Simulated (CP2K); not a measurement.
**A workflow on CH4BFOS (SMILES FBOCS)**

Aim: a geometry optimisation (GFN2-xTB), then vibrational wavenumbers, then a transition-state search of CH4BFOS. 

The calculation is run with CP2K 2026.2.

3 further runs of the same task are left out: 3 set aside as unsound or not needed.

## (1) The structure to begin with

The species is CH4BFOS (9 atoms), meant as a singlet with charge 0. SMILES: `FBOCS`. The shape is that of a GFN2-xTB optimisation. This is one conformer, not always the lowest. The run starts from this shape.

Bond lengths: F1–B2 1.335 Å, B2–O3 1.325 Å, O3–C4 1.400 Å, C4–S5 1.826 Å, B2–H6 1.166 Å, C4–H7 1.093 Å, C4–H8 1.092 Å, S5–H9 1.331 Å. Some angles: F1–B2–O3 120.6°, B2–O3–C4 124.6°, O3–C4–S5 112.7°, F1–B2–H6 119.4°, O3–B2–H6 120.0°, O3–C4–H7 111.5°, O3–C4–H8 108.0°, S5–C4–H7 108.0°, S5–C4–H8 105.7°, C4–S5–H9 95.9°.

## (2) A structure relaxation at GFN2-xTB (run 1)

The input, job.inp:

```
&GLOBAL
 PROJECT job
 RUN_TYPE GEO_OPT
 PRINT_LEVEL LOW
&END

&FORCE_EVAL
 METHOD QS
 &DFT
  CHARGE 0
  MULTIPLICITY 1
  # Quickstep
  &QS
   METHOD XTB
   EPS_DEFAULT 1.0E-10
   &XTB
    GFN_TYPE TBLITE
    &TBLITE
     METHOD GFN2
    &END
    CHECK_ATOMIC_CHARGES F
   &END
  &END
  # cluster boundary conditions
  &POISSON
   PERIODIC NONE
   POISSON_SOLVER ANALYTIC
  &END
  &SCF
   SCF_GUESS ATOMIC
   EPS_SCF 1.0E-07
   MAX_SCF 150
   ADDED_MOS 2
   &DIAGONALIZATION
    ALGORITHM STANDARD
   &END
   &MIXING
    METHOD DIRECT_P_MIXING
    ALPHA 0.4
   &END
   &SMEAR ON
    METHOD FERMI_DIRAC
    ELECTRONIC_TEMPERATURE [K] 300
   &END
  &END
  &PRINT
   &MOMENTS
    PERIODIC F
    REFERENCE COM
    MAX_MOMENT 1
   &END
   &MULLIKEN OFF
   &END
   &HIRSHFELD OFF
   &END
  &END
 &END
 &SUBSYS
  # box in angstrom
  &CELL
   ABC [angstrom] 14.1 11.9 12.7
   PERIODIC NONE
  &END
  &COORD
   F     -1.455060    -1.127060    -0.206720
   B     -1.464740     0.125890     0.254380
   O     -0.330630     0.747190     0.543480
   C      0.943680     0.186320     0.395460
   S      1.511140     0.171960    -1.340350
   H     -2.484240     0.670970     0.409340
   H      0.976320    -0.840480     0.769940
   H      1.654280     0.817060     0.933250
   H      0.649260    -0.751850    -1.758780
  &END
  &TOPOLOGY
   &CENTER_COORDINATES
   &END
  &END
 &END
&END

&MOTION
 &GEO_OPT
  OPTIMIZER LBFGS
  MAX_ITER 100
  MAX_FORCE 1.0E-04
  RMS_FORCE 6.7E-05
 &END
 &PRINT
  &TRAJECTORY
   &EACH
    GEO_OPT 1
   &END
  &END
  &FORCES ON
   &EACH
    GEO_OPT 1
   &END
  &END
  &RESTART OFF
  &END
  &RESTART_HISTORY OFF
  &END
 &END
&END
```

On the command line:

```console
OMP_NUM_THREADS=1 cp2k.psmp -i job.inp > job.out 2>&1
```

The program printed:

```text
CP2K| version string:                                       CP2K version 2026.2
[...]
 GLOBAL| Method name                                                        CP2K
[...]
 GLOBAL| Run type                                                        GEO_OPT
[...]
                             - Atoms:                                          9
[...]
                             - Spherical basis functions:                     29
[...]
 Number of electrons:                                                         30
[...]
  *** SCF run converged in    16 steps ***
[...]
 ENERGY| Total FORCE_EVAL ( QS ) energy [hartree]            -17.546292852893266
[...]
 OPT| Step number                                                              1
[...]
 OPT| Total energy [hartree]                                      -17.5462935348
[...]
 OPT| Step number                                                              2
[...]
 OPT| Total energy [hartree]                                      -17.5462936665
[...]
 ***                    GEOMETRY OPTIMIZATION COMPLETED                      ***
[...]
  *** SCF run converged in     1 steps ***
[...]
  Fermi energy:                                                -0.26735457820114
[...]
 TB_DIPOLE| Moment [Debye]          0.10680196      -0.06382141       0.89215104
 TB_DIPOLE| Derivative [a.u.]       0.00000000       0.00000000       0.00000000
 ENERGY| Total FORCE_EVAL ( QS ) energy [hartree]            -17.546293666518235
[...]
```

It took 0.58 s on 1 thread of Arm Neoverse N1, shared host; peak memory 0.14 GiB.

The path in brief:

```csv
step,energy from the first frame kept (eV),largest force (eV/Å)
1,0.0000,0.0093
2,0.0000,0.0076
3,0.0000,0.0076
```

## (3) Vibrational wavenumbers at GFN2-xTB (run 2)

The input, qs.inp:

```
&GLOBAL
 PROJECT qs
 RUN_TYPE VIBRATIONAL_ANALYSIS
 PRINT_LEVEL LOW
&END GLOBAL

&FORCE_EVAL
 METHOD QS
 &DFT
  &QS
   METHOD XTB
   EPS_DEFAULT 1.0E-10
   &XTB
    GFN_TYPE TBLITE
    &TBLITE
     METHOD GFN2
    &END TBLITE
    CHECK_ATOMIC_CHARGES F
   &END XTB
  &END QS
  &POISSON
   PERIODIC NONE
   POISSON_SOLVER ANALYTIC
  &END POISSON
  &SCF
   SCF_GUESS ATOMIC
   EPS_SCF 1.0E-08
   MAX_SCF 150
   ADDED_MOS 2
   &DIAGONALIZATION
    ALGORITHM STANDARD
   &END DIAGONALIZATION
   &MIXING
    METHOD DIRECT_P_MIXING
    ALPHA 0.4
   &END MIXING
   &SMEAR ON
    METHOD FERMI_DIRAC
    ELECTRONIC_TEMPERATURE [K] 300
   &END SMEAR
  &END SCF
  &PRINT
   &MOMENTS
    PERIODIC F
    REFERENCE COM
    MAX_MOMENT 1
   &END MOMENTS
   &MULLIKEN OFF
   &END MULLIKEN
   &HIRSHFELD OFF
   &END HIRSHFELD
  &END PRINT
 &END DFT
 &SUBSYS
  &CELL
   ABC 14.1 11.9 12.7
   PERIODIC NONE
  &END CELL
  &COORD
   F      6.010134     4.978487     6.556166
   B      5.999932     6.230664     7.017075
   O      7.134260     6.852103     7.306301
   C      8.408895     6.291224     7.158210
   S      8.976164     6.277233     5.422565
   H      4.980792     6.775915     7.172132
   H      8.441224     5.264596     7.532648
   H      9.119226     6.922047     7.696012
   H      8.114203     5.352730     5.003776
  &END COORD
  &TOPOLOGY
   &CENTER_COORDINATES
   &END CENTER_COORDINATES
  &END TOPOLOGY
 &END SUBSYS
&END FORCE_EVAL

&VIBRATIONAL_ANALYSIS
 DX 0.01
 INTENSITIES T
 NPROC_REP 1
 &PRINT
  &PROGRAM_RUN_INFO ON
  &END PROGRAM_RUN_INFO
 &END PRINT
&END VIBRATIONAL_ANALYSIS
```

On the command line:

```console
OMP_NUM_THREADS=1 cp2k.psmp -i qs.inp -o qs.out
```

The program printed:

```text
CP2K| version string:                                       CP2K version 2026.2
[...]
 GLOBAL| Method name                                                        CP2K
[...]
 GLOBAL| Run type                                           VIBRATIONAL_ANALYSIS
[...]
                             - Atoms:                                          9
[...]
                             - Spherical basis functions:                     29
[...]
  Dipole moment [Debye]
    X=   -0.00348408 Y=   -0.00384110 Z=    0.00577133     Total=     0.00775893
 VIB|
[...]
 VIB|Frequency (cm^-1)  4.8357731980E+01    1.7357469813E+02    2.4008676589E+02
 VIB|IR int (KM/Mole)   1.7905836020E+00    5.9704147145E+00    1.0398722459E+01
[...]
 VIB|Frequency (cm^-1)  1.3288532435E+03    1.4217283332E+03    2.4417936145E+03
 VIB|IR int (KM/Mole)   3.2972216308E+02    6.2127452688E+00    1.2292520822E+01
[...]
 VIB|Frequency (cm^-1)  2.6915885112E+03    2.9381339962E+03    2.9824282518E+03
 VIB|IR int (KM/Mole)   1.3018482656E+02    1.6055126861E+01    7.5959778090E+00
[...]
```

Wall time 2.6 s (1 thread of Arm Neoverse N1, shared host); peak memory 0.14 GiB.

## (4) A transition-state search at GFN2-xTB (run 3)

The input, calc.inp:

```
&global
 project_name calc
 run_type GEO_OPT
 print_level LOW
&end global
&force_eval
 method Quickstep
 &dft
  &qs
   method XTB
   eps_default 1.0E-10
   &xtb
    gfn_type TBLITE
    &tblite
     method GFN2
    &end tblite
    check_atomic_charges F
   &end xtb
  &end qs
  ! isolated system
  &poisson
   periodic NONE
   poisson_solver ANALYTIC
  &end poisson
  ! SCF settings
  &scf
   scf_guess ATOMIC
   eps_scf 1.0E-08
   max_scf 150
   added_mos 2
   &diagonalization
    algorithm STANDARD
   &end diagonalization
   &mixing
    method DIRECT_P_MIXING
    alpha 0.4
   &end mixing
   &smear ON
    method FERMI_DIRAC
    electronic_temperature [K] 300
   &end smear
  &end scf
  ! extra output
  &print
   &moments
    periodic F
    reference COM
    max_moment 1
   &end moments
   &mulliken OFF
   &end mulliken
   &hirshfeld OFF
   &end hirshfeld
  &end print
 &end dft
 &subsys
  &cell
   abc 14.1 11.9 12.9
   periodic NONE
  &end cell
  &coord
   F      5.916892     4.938364     6.687892
   B      5.967360     6.243612     7.003997
   O      7.134057     6.840459     7.220044
   C      8.375892     6.195212     7.116503
   S      9.059032     6.341211     5.417676
   H      4.975632     6.857396     7.098035
   H      8.303027     5.122751     7.374066
   H      9.095938     6.711426     7.775888
   H      8.147979     5.534740     4.835660
  &end coord
  &topology
   &center_coordinates
   &end center_coordinates
  &end topology
 &end subsys
&end force_eval
! ionic moves
&motion
 &geo_opt
  type TRANSITION_STATE
  optimizer CG
  max_iter 60
  max_force 6.0E-4
  rms_force 4.0E-4
  &cg
   &line_search
    type 2PNT
    &2pnt
     max_allowed_step 0.15
     linmin_grad_only T
    &end 2pnt
   &end line_search
  &end cg
  &transition_state
   method DIMER
   &dimer
    dr [angstrom] 0.01
    interpolate_gradient T
    angle_tolerance [deg] 5.0
    &rot_opt
     optimizer CG
     max_iter 10
     &cg
      &line_search
       type 2PNT
       &2pnt
        max_allowed_step 0.15
       &end 2pnt
      &end line_search
     &end cg
    &end rot_opt
    &dimer_vector
      -0.18648  -0.08025   0.26345
      -0.06514   0.02590  -0.02616
      -0.00041  -0.02329  -0.17252
      -0.06600  -0.19202  -0.08341
       0.16574   0.12796  -0.00978
      -0.01032   0.16296  -0.14820
      -0.27639  -0.28369  -0.31716
      -0.04658  -0.42124   0.15975
       0.06755   0.36402  -0.33623
    &end dimer_vector
   &end dimer
  &end transition_state
 &end geo_opt
 &print
  &trajectory
   &each
    geo_opt 1
   &end each
  &end trajectory
  &forces ON
   &each
    geo_opt 1
   &end each
  &end forces
  &restart OFF
  &end restart
  &restart_history OFF
  &end restart_history
 &end print
&end motion
```

On the command line:

```console
OMP_NUM_THREADS=1 cp2k.psmp -i calc.inp > calc.out 2>&1
```

The program printed:

```text
CP2K| version string:                                       CP2K version 2026.2
 CP2K| Input file name                                                  calc.inp

[... 170 lines left out ...]
  Non-self consistent dispersion energy:                        0.00000253662364
[... 666 lines left out ...]
  Repulsive potential energy:                                   0.09250511730254
[... 627 lines left out ...]
  Electrostatic energy:                                         0.06263436662351
[... 648 lines left out ...]
  Electrostatic energy:                                         0.06268481616940
[... 637 lines left out ...]
 write_final_structure: Done!
[... 21 lines left out ...]
 -------------------------------------------------------------------------------
```

It took 9.6 s on 1 thread of Arm Neoverse N1, shared host; peak memory 0.14 GiB.

The iterations ended before the threshold was met.

## (5) What came out

| quantity | value |
| --- | --- |
| run 1, GFN2-xTB: total energy at the end | -17.54629 Eh |
| run 1, GFN2-xTB: dipole moment (from atomic charges alone) | 0.90 D |
| run 2, GFN2-xTB: lowest harmonic wavenumber | 48 cm⁻¹ |
| run 2, GFN2-xTB: highest harmonic wavenumber | 2982 cm⁻¹ |
| run 2, GFN2-xTB: zero-point energy | 145.0 kJ/mol |
| run 3, GFN2-xTB | no result (not converged) |

**Reading.** The dipole (run 1, GFN2-xTB) comes from point charges on the atoms alone, without atomic dipoles, so it is partial. The optimisation (run 1, GFN2-xTB) took 2 steps and changed the energy by -0.000 eV. All 21 modes (run 2, GFN2-xTB) are real, so the shape is a minimum at this level. 1 of the 3 runs did not end normally.
